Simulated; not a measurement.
# B: structure types compared, part 3 of 4

2 trial structures of B are relaxed, then compared.

DFT PBE, scalar-relativistic, plane waves, PAW. Earlier steps stand in the parts before.

## (7) Coarse relaxation (candidate B)

input.yaml reads:

```yaml
crystal:
  lattice:
    - [1.1451651497, 0.6611614075, 1.4787851279]
    - [-1.1451651497, 0.6611614075, 1.4787851279]
    - [0.0, -1.3223228149, 1.4787851279]
  atoms:
    - { symbol: B, position: [0.0, 0.0, 0.0] }
basis:
  ecutwfc: 420
kpoints:
  mp_grid: { grid: [9, 9, 9] }
hamiltonian:
  xc: pbe
scf:
  occupations: { method: gaussian, width: 0.1 }
  lower_state_search: "off"
output:
  forces: true
  stress: true
  eigenvalues: true
relax:
  adjacent_minimum: "off"
  f_tol: 0.04
  max_steps: 70
  cell: { stress_tol: 0.4 }
```

Log:

```text
Warning: RAYON_NUM_THREADS=1 ignored (pool sized by the plan → 1); use --threads N
Engine: dft, aarch64-unknown-linux-gnu
Pseudopotentials: kind: paw
Pseudopotential: B, paw, valence charge 3, recommended cutoff 420 eV (normal), B.paw
Functional definition: PBE
  parameter kappa = 0.804
  parameter beta = 0.06672455060314922
  exchange = pbe_x(kappa = kappa, mu = beta*pi^2/3)
  correlation = pbe_c(beta = beta)
Crystal: 1 atoms, lattice volume = 6.718 Å³
Basis set: ecut = 420 eV, 143 PW (Γ), exchange–correlation on 30×30×30 points (8 copies of the dense FFT grid, shifted against one another)
Bands: 6, of which v1, the nominal top of the filled ones, is band 2 counted from 1 (1 counted from 0)
Symmetry: 12 space group operations
Space group: R-3m (ITA 166), of the structure as read, at distance tolerance 1.9e-5 Å
k-points: 85 of 729
Non-local potential: B, projectors of the file, l = 0: 2, l = 1: 2, l = 2: 1
PAW form: soft (Blöchl's): semilocal exchange-correlation on the pseudo side does not see the compensation charge
PAW one-centre angular grid: B, 110 points (default); XC on 64 Gauss nodes
Initial density: superposition of atomic densities (neutral atoms: chi_scale 0, normalization atom), corrected by the library's trained network
Initial wavefunctions: pseudopotential atomic-orbital guess
Functional: x = pbe(κ = 0.804, μ = 0.2195149727645171), c = pbe(β = 0.06672455060314922)
SCF iter   1: F=—  HF=-154.677422 eV  |F-HF|=—  |Δ(HF+E_count)|=         —  Δρ=2.26e-3  dr2=1.39e-4  ethr=1.77e-3  ⟨swp⟩=4.5  Hψ=3804  notcnv=0
preconditioner: auto → none  [metal: Δε(μ)=0.071 eV  Ē_g=22.518 eV  σ=0.100 eV  W_gap=0.38  n_scr=0 (ndim 8)  ℏωp=24.8 eV  f_vac=0.000  D(μ)=0.48/eV (n_scr^D=6)]
SCF iter   2: F=—  HF=-154.677429 eV  |F-HF|=—  |Δ(HF+E_count)|=   6.66e-6  Δρ=1.06e-3  dr2=2.67e-5  ethr=4.63e-6  ⟨swp⟩=1.0  Hψ=1192  notcnv=0
SCF iter   3: F=—  HF=-154.677453 eV  |F-HF|=—  |Δ(HF+E_count)|=   2.39e-5  Δρ=1.05e-4  dr2=2.82e-7  ethr=8.90e-7  ⟨swp⟩=1.2  Hψ=484  notcnv=0
iter 4 did not close the SCF: its close was put off for the readings that it lacked (scf_convergence_deferred on its scf_iter line)
SCF iter   4: F=-154.677453 eV  HF=-154.677453 eV  |F-HF|=9.60e-10  |Δ(HF+E_count)|=   1.92e-7  Δρ=8.99e-6  dr2=2.80e-9  ethr=9.39e-9  ⟨swp⟩=1.4  Hψ=507  notcnv=0
iter 5 did not close the SCF: its close was put off for the readings that it lacked (scf_convergence_deferred on its scf_iter line)
SCF iter   5: F=-154.677453 eV  HF=-154.677453 eV  |F-HF|=9.78e-12  |Δ(HF+E_count)|=   1.20e-9  Δρ=7.63e-7  dr2=1.76e-11  ethr=9.32e-11  ⟨swp⟩=1.3  Hψ=506  notcnv=0
SCF iter   6: F=-154.677453 eV  HF=-154.677453 eV  |F-HF|=2.84e-14  |Δ(HF+E_count)|=  1.09e-11  Δρ=3.85e-8  dr2=4.11e-14  ethr=1.00e-12  ⟨swp⟩=1.9  Hψ=1678  notcnv=0
SCF 1 converged in 6 iterations: F = -154.677453 eV  dr2 = 4.11e-14
relax step   1: F+E_penalty+E_count = -154.67745302 eV  Δ(F+E_penalty+E_count) = +0.000e0 eV  max|allowed force component| = 0.000e0 eV/Å  Δτ_max = 0.0000 Å  P = -21.700 GPa  Ω = 6.718 Å³  (6 SCF iters, dr2 threshold 1.00e-7 eV, accepted)
Crystal: 1 atoms, lattice volume = 6.504 Å³
Basis set: ecut = 420 eV, 137 PW (Γ), exchange–correlation on 30×30×30 points (8 copies of the dense FFT grid, shifted against one another)
Initial density: handed on by an earlier stage of this run
Initial wavefunctions: those handed on with the density
iter 1 solved again at ethr=3.58e-5 eV; its pass at ethr=3.10e-3 eV (dr2=1.07e-3 eV) is discarded
SCF iter   1: F=—  HF=-154.803232 eV  |F-HF|=—  |Δ(HF+E_count)|=         —  Δρ=5.17e-3  dr2=1.12e-3  ethr=3.58e-5  ⟨swp⟩=1.0  Hψ=5024  notcnv=0
preconditioner: auto → none  [metal: Δε(μ)=0.091 eV  Ē_g=23.192 eV  σ=0.100 eV  W_gap=0.48  n_scr=0 (ndim 8)  ℏωp=25.2 eV  f_vac=0.000  D(μ)=0.47/eV (n_scr^D=6)]
SCF iter   2: F=—  HF=-154.803008 eV  |F-HF|=—  |Δ(HF+E_count)|=   2.24e-4  Δρ=2.39e-3  dr2=2.29e-4  ethr=3.58e-5  ⟨swp⟩=1.0  Hψ=510  notcnv=0
SCF iter   3: F=—  HF=-154.802969 eV  |F-HF|=—  |Δ(HF+E_count)|=   3.89e-5  Δρ=1.31e-4  dr2=4.04e-7  ethr=7.63e-6  ⟨swp⟩=1.2  Hψ=529  notcnv=0
SCF iter   4: F=—  HF=-154.802972 eV  |F-HF|=—  |Δ(HF+E_count)|=   2.89e-6  Δρ=3.86e-6  dr2=2.73e-10  ethr=3.33e-9  ⟨swp⟩=5.0  Hψ=2606  notcnv=0
SCF iter   5: F=-154.802972 eV  HF=-154.802972 eV  |F-HF|=2.79e-12  |Δ(HF+E_count)|=  1.47e-10  Δρ=4.57e-7  dr2=3.75e-12  ethr=9.09e-12  ⟨swp⟩=1.0  Hψ=1352  notcnv=0
SCF 2 converged in 5 iterations: F = -154.802972 eV  dr2 = 3.75e-12
relax step   2: F+E_penalty+E_count = -154.80297190 eV  Δ(F+E_penalty+E_count) = -1.255e-1 eV  max|allowed force component| = 0.000e0 eV/Å  Δτ_max = 0.0000 Å  P = -12.174 GPa  Ω = 6.504 Å³  energy of the carried Pulay correction = +2.969e-4 eV  (5 SCF iters, dr2 threshold 1.00e-7 eV, accepted)
Crystal: 1 atoms, lattice volume = 6.341 Å³
Basis set: ecut = 420 eV, 125 PW (Γ), exchange–correlation on 30×30×30 points (8 copies of the dense FFT grid, shifted against one another)
iter 1 solved again at ethr=1.98e-5 eV; its pass at ethr=3.10e-3 eV (dr2=5.95e-4 eV) is discarded
SCF iter   1: F=—  HF=-154.875369 eV  |F-HF|=—  |Δ(HF+E_count)|=         —  Δρ=4.12e-3  dr2=6.40e-4  ethr=1.98e-5  ⟨swp⟩=1.0  Hψ=5082  notcnv=0
preconditioner: auto → none  [metal: Δε(μ)=0.050 eV  Ē_g=23.732 eV  σ=0.100 eV  W_gap=0.28  n_scr=0 (ndim 8)  ℏωp=25.5 eV  f_vac=0.000  D(μ)=0.56/eV (n_scr^D=6)]
SCF iter   2: F=—  HF=-154.875236 eV  |F-HF|=—  |Δ(HF+E_count)|=   1.34e-4  Δρ=1.88e-3  dr2=1.27e-4  ethr=1.98e-5  ⟨swp⟩=1.0  Hψ=510  notcnv=0
SCF iter   3: F=—  HF=-154.875212 eV  |F-HF|=—  |Δ(HF+E_count)|=   2.40e-5  Δρ=8.45e-5  dr2=1.35e-7  ethr=4.24e-6  ⟨swp⟩=1.1  Hψ=525  notcnv=0
SCF iter   4: F=—  HF=-154.875215 eV  |F-HF|=—  |Δ(HF+E_count)|=   3.21e-6  Δρ=3.86e-6  dr2=2.44e-10  ethr=3.33e-9  ⟨swp⟩=5.0  Hψ=2601  notcnv=0
SCF iter   5: F=-154.875215 eV  HF=-154.875215 eV  |F-HF|=2.02e-12  |Δ(HF+E_count)|=  1.96e-10  Δρ=4.06e-7  dr2=2.70e-12  ethr=8.12e-12  ⟨swp⟩=1.1  Hψ=1281  notcnv=0
SCF 3 converged in 5 iterations: F = -154.875215 eV  dr2 = 2.70e-12
relax step   3: F+E_penalty+E_count = -154.87521472 eV  Δ(F+E_penalty+E_count) = -7.224e-2 eV  max|allowed force component| = 0.000e0 eV/Å  Δτ_max = 0.0000 Å  P = -2.061 GPa  Ω = 6.341 Å³  energy of the carried Pulay correction = +4.839e-4 eV  (5 SCF iters, dr2 threshold 1.00e-7 eV, accepted)
Crystal: 1 atoms, lattice volume = 6.311 Å³
iter 1 solved again at ethr=1.78e-6 eV; its pass at ethr=3.10e-3 eV (dr2=5.35e-5 eV) is discarded
SCF iter   1: F=—  HF=-154.878670 eV  |F-HF|=—  |Δ(HF+E_count)|=         —  Δρ=1.29e-3  dr2=5.91e-5  ethr=1.78e-6  ⟨swp⟩=2.0  Hψ=4905  notcnv=0
preconditioner: auto → none  [metal: Δε(μ)=0.061 eV  Ē_g=23.858 eV  σ=0.100 eV  W_gap=0.32  n_scr=0 (ndim 8)  ℏωp=25.6 eV  f_vac=0.000  D(μ)=0.44/eV (n_scr^D=6)]
SCF iter   2: F=—  HF=-154.878662 eV  |F-HF|=—  |Δ(HF+E_count)|=   7.82e-6  Δρ=5.91e-4  dr2=1.17e-5  ethr=1.78e-6  ⟨swp⟩=1.0  Hψ=510  notcnv=0
SCF iter   3: F=-154.878660 eV  HF=-154.878660 eV  |F-HF|=9.88e-9  |Δ(HF+E_count)|=   1.94e-6  Δρ=2.67e-5  dr2=1.25e-8  ethr=3.33e-9  ⟨swp⟩=4.4  Hψ=2717  notcnv=0
SCF 4 converged in 3 iterations: F = -154.878660 eV  dr2 = 1.25e-8
relax step   4: F+E_penalty+E_count = -154.87866010 eV  Δ(F+E_penalty+E_count) = -3.445e-3 eV  max|allowed force component| = 0.000e0 eV/Å  Δτ_max = 0.0000 Å  P = +0.710 GPa  Ω = 6.311 Å³  energy of the carried Pulay correction = +4.902e-4 eV  (3 SCF iters, dr2 threshold 1.00e-7 eV, accepted)
Crystal: 1 atoms, lattice volume = 6.318 Å³
iter 1 solved again at ethr=4.80e-8 eV; its pass at ethr=3.10e-3 eV (dr2=1.44e-6 eV) is discarded
SCF iter   1: F=—  HF=-154.878785 eV  |F-HF|=—  |Δ(HF+E_count)|=         —  Δρ=1.99e-4  dr2=1.53e-6  ethr=4.80e-8  ⟨swp⟩=2.1  Hψ=4628  notcnv=0
preconditioner: auto → none  [metal: Δε(μ)=0.041 eV  Ē_g=23.836 eV  σ=0.100 eV  W_gap=0.23  n_scr=0 (ndim 8)  ℏωp=25.6 eV  f_vac=0.000  D(μ)=0.48/eV (n_scr^D=6)]
SCF iter   2: F=—  HF=-154.878788 eV  |F-HF|=—  |Δ(HF+E_count)|=   2.93e-6  Δρ=8.95e-5  dr2=2.97e-7  ethr=4.80e-8  ⟨swp⟩=1.0  Hψ=510  notcnv=0
SCF iter   3: F=-154.878788 eV  HF=-154.878788 eV  |F-HF|=1.35e-10  |Δ(HF+E_count)|=   8.01e-8  Δρ=3.72e-6  dr2=2.83e-10  ethr=3.33e-9  ⟨swp⟩=5.0  Hψ=2565  notcnv=0
SCF 5 converged in 3 iterations: F = -154.878788 eV  dr2 = 2.83e-10
relax step   5: F+E_penalty+E_count = -154.87878797 eV  Δ(F+E_penalty+E_count) = -1.279e-4 eV  max|allowed force component| = 0.000e0 eV/Å  Δτ_max = 0.0000 Å  P = +0.192 GPa  Ω = 6.318 Å³  energy of the carried Pulay correction = +4.833e-4 eV  (3 SCF iters, dr2 threshold 1.00e-7 eV, accepted)
Initial wavefunctions: pseudopotential atomic-orbital guess (no wavefunctions were taken with the density)
iter 1 solved again at ethr=3.11e-8 eV; its pass at ethr=3.10e-3 eV (dr2=9.33e-7 eV) is discarded
SCF iter   1: F=—  HF=-154.878992 eV  |F-HF|=—  |Δ(HF+E_count)|=         —  Δρ=2.55e-4  dr2=4.02e-7  ethr=3.11e-8  ⟨swp⟩=2.0  Hψ=5157  notcnv=0
preconditioner: auto → none  [metal: Δε(μ)=0.042 eV  Ē_g=23.836 eV  σ=0.100 eV  W_gap=0.23  n_scr=0 (ndim 8)  ℏωp=25.6 eV  f_vac=0.000  D(μ)=0.48/eV (n_scr^D=6)]
SCF iter   2: F=—  HF=-154.878997 eV  |F-HF|=—  |Δ(HF+E_count)|=   4.95e-6  Δρ=1.31e-4  dr2=1.07e-7  ethr=1.34e-8  ⟨swp⟩=1.0  Hψ=511  notcnv=0
SCF iter   3: F=-154.878998 eV  HF=-154.878998 eV  |F-HF|=3.57e-11  |Δ(HF+E_count)|=   5.83e-7  Δρ=1.20e-6  dr2=1.35e-11  ethr=2.13e-11  ⟨swp⟩=2.8  Hψ=1608  notcnv=0
SCF 6 converged in 3 iterations: F = -154.878998 eV  dr2 = 1.35e-11
relax step   6: F+E_penalty+E_count = -154.87899761 eV  Δ(F+E_penalty+E_count) = -2.096e-4 eV  max|allowed force component| = 0.000e0 eV/Å  Δτ_max = 0.0000 Å  P = +0.199 GPa  Ω = 6.318 Å³  stress off target by 2.64e-1 GPa  SCF on the basis re-selected at this cell (its energy is not comparable with the rows above)  (3 SCF iters)
basis re-selected at this cell: Δ(F+E_penalty+E_count) = -2.096e-4 eV, ΔP = +0.007 GPa vs the last step (what re-selecting the basis moved, of the pressure what is left beyond the Pulay correction that the steps carried, after the strain that the cell walked since its last selection, with what the two solves' SCF thresholds leave and, on support functions, any second-order correction that the steps lacked; it is no measure of the basis error at this ecutwfc). This SCF's stress stands 2.64e-1 GPa from its target on what of the cell is left free (relax.cell.stress_tol is 4.00e-1 GPa) and its largest allowed force component is 0.00e0 eV/Å (relax.f_tol is 4.00e-2 eV/Å): within both
SCF converged after 3 iterations
Free energy (F): -154.878998 eV
Harris-Foulkes:  -154.878998 eV  (|F-HF|=3.57e-11)
Internal energy: -154.876621 eV  (E = F + TS)
E sigma→0 (E₀):  -154.877809 eV
Entropy (-TS):   -0.002376 eV (-2.376 meV/atom)
Fermi energy:    12.216212 eV
--- Per-component energies (eV) ---
  E_band       = 15.869647
  E_kinetic    = 47.894201
  E_local      = -4.614822  (includes V_loc(G=0)·N_el)
  E_nonlocal   = 11.810195
  E_hartree    = 0.768470
  E_xc         = -32.143046
  E_vxc        = -38.207297  (∫ρ·V_xc dr)
  E_paw        = -78.467212  (= ΣΔE_a)
  E_vpaw       = -2.549567  (= ΣTr[D̂ρ^β])
  E_aug_tail   = -0.000003  (compensation charges beyond the density's cutoff)
  E_ewald      = -100.124405
  E_smearing   = -0.002376  (= −TS)
  E_closure    = -0.000000  (closes the sum)
  Σ components = -154.878998   (vs F -154.878998, Δ=0.00e0)
--- Forces (eV/Å), atoms counted from 1 ---
  atom   1  B      0.00000000     0.00000000    -0.00000000
  max |Σ_I F_I| component: 3.08e-33 eV/Å
--- Stress (GPa, compression-positive) ---
        0.263763      -0.000000      -0.000000
       -0.000000       0.263763      -0.000000
        0.000000      -0.000000       0.070205
  P = ⅓ Tr σ = 0.1992 GPa (1.992 kbar)
--- Band table (eV; the first three rows and the last of 85) ---
  k-point 0: bands = ["-5.0544", "25.5778", "25.5778", "28.5821", "37.9506", "37.9506"]
  k-point 1: bands = ["-4.6005", "22.7765", "25.7042", "27.8999", "38.6214", "41.7676"]
  k-point 2: bands = ["-3.2428", "17.0714", "26.1047", "28.1516", "40.2723", "45.0484"]
  k-point 84: bands = ["8.8824", "16.3921", "18.5024", "19.0538", "30.4089", "34.4224"]
--- Relaxed structure (5 steps of the walk, 5 accepted, 1 SCFs on fresh bases) ---
  F+E_penalty+E_count = -154.87899761 eV   max|allowed force component| = 0.000e0 eV/Å   (the final SCF, on the basis selected at the relaxed cell)
  cell:  # Å, volume = 6.3176 Å³
    - [1.17752417156664, 0.6798438974461146, 1.3152827539857355]
    - [-1.17752417156664, 0.6798438974461146, 1.3152827539857355]
    - [-1.5243367464698656e-33, -1.3596877948477575, 1.315282754008722]
  atoms:
    - { symbol: B, position: [0.0, 0.0, 0.0] }
```

Wall time 3.3 s (1 thread of an Arm CPU, shared host); peak memory 0.24 GiB.

Step by step:

```
step  energy from step 1 (eV/cell)  largest force component (eV/Å)  pressure (GPa)  volume (Å³)
   1                        0.0000                          0.0000          -21.70         6.72
   2                       -0.1255                          0.0000          -12.17         6.50
   3                       -0.1978                          0.0000           -2.06         6.34
   4                       -0.2012                          0.0000            0.71         6.31
   5                       -0.2013                          0.0000            0.19         6.32
   6                       -0.2015                          0.0000            0.20         6.32
```

Step 1 is the start. Step 6 repeats the geometry before it on a plane-wave basis chosen anew for that cell, so its energy need not be comparable with the rows above.

Lengths and angles in the start's conventional setting:

|  | before | after | change |
| --- | --- | --- | --- |
| a (Å) | 2.290 | 2.355 | +2.8 % |
| b (Å) | 2.290 | 2.355 | +2.8 % |
| c (Å) | 4.436 | 3.946 | -11.1 % |
| volume (Å³/atom) | 6.72 | 6.32 | -6.0 % |
| shortest distance (Å) | 1.984 | 1.892 | -4.6 % |
| space group (0.01 Å) | R-3m | R-3m | same |

The run keeps the 12 symmetry operations of the start, so it could not have lowered the symmetry.

(Continued in part 4 of 4.)
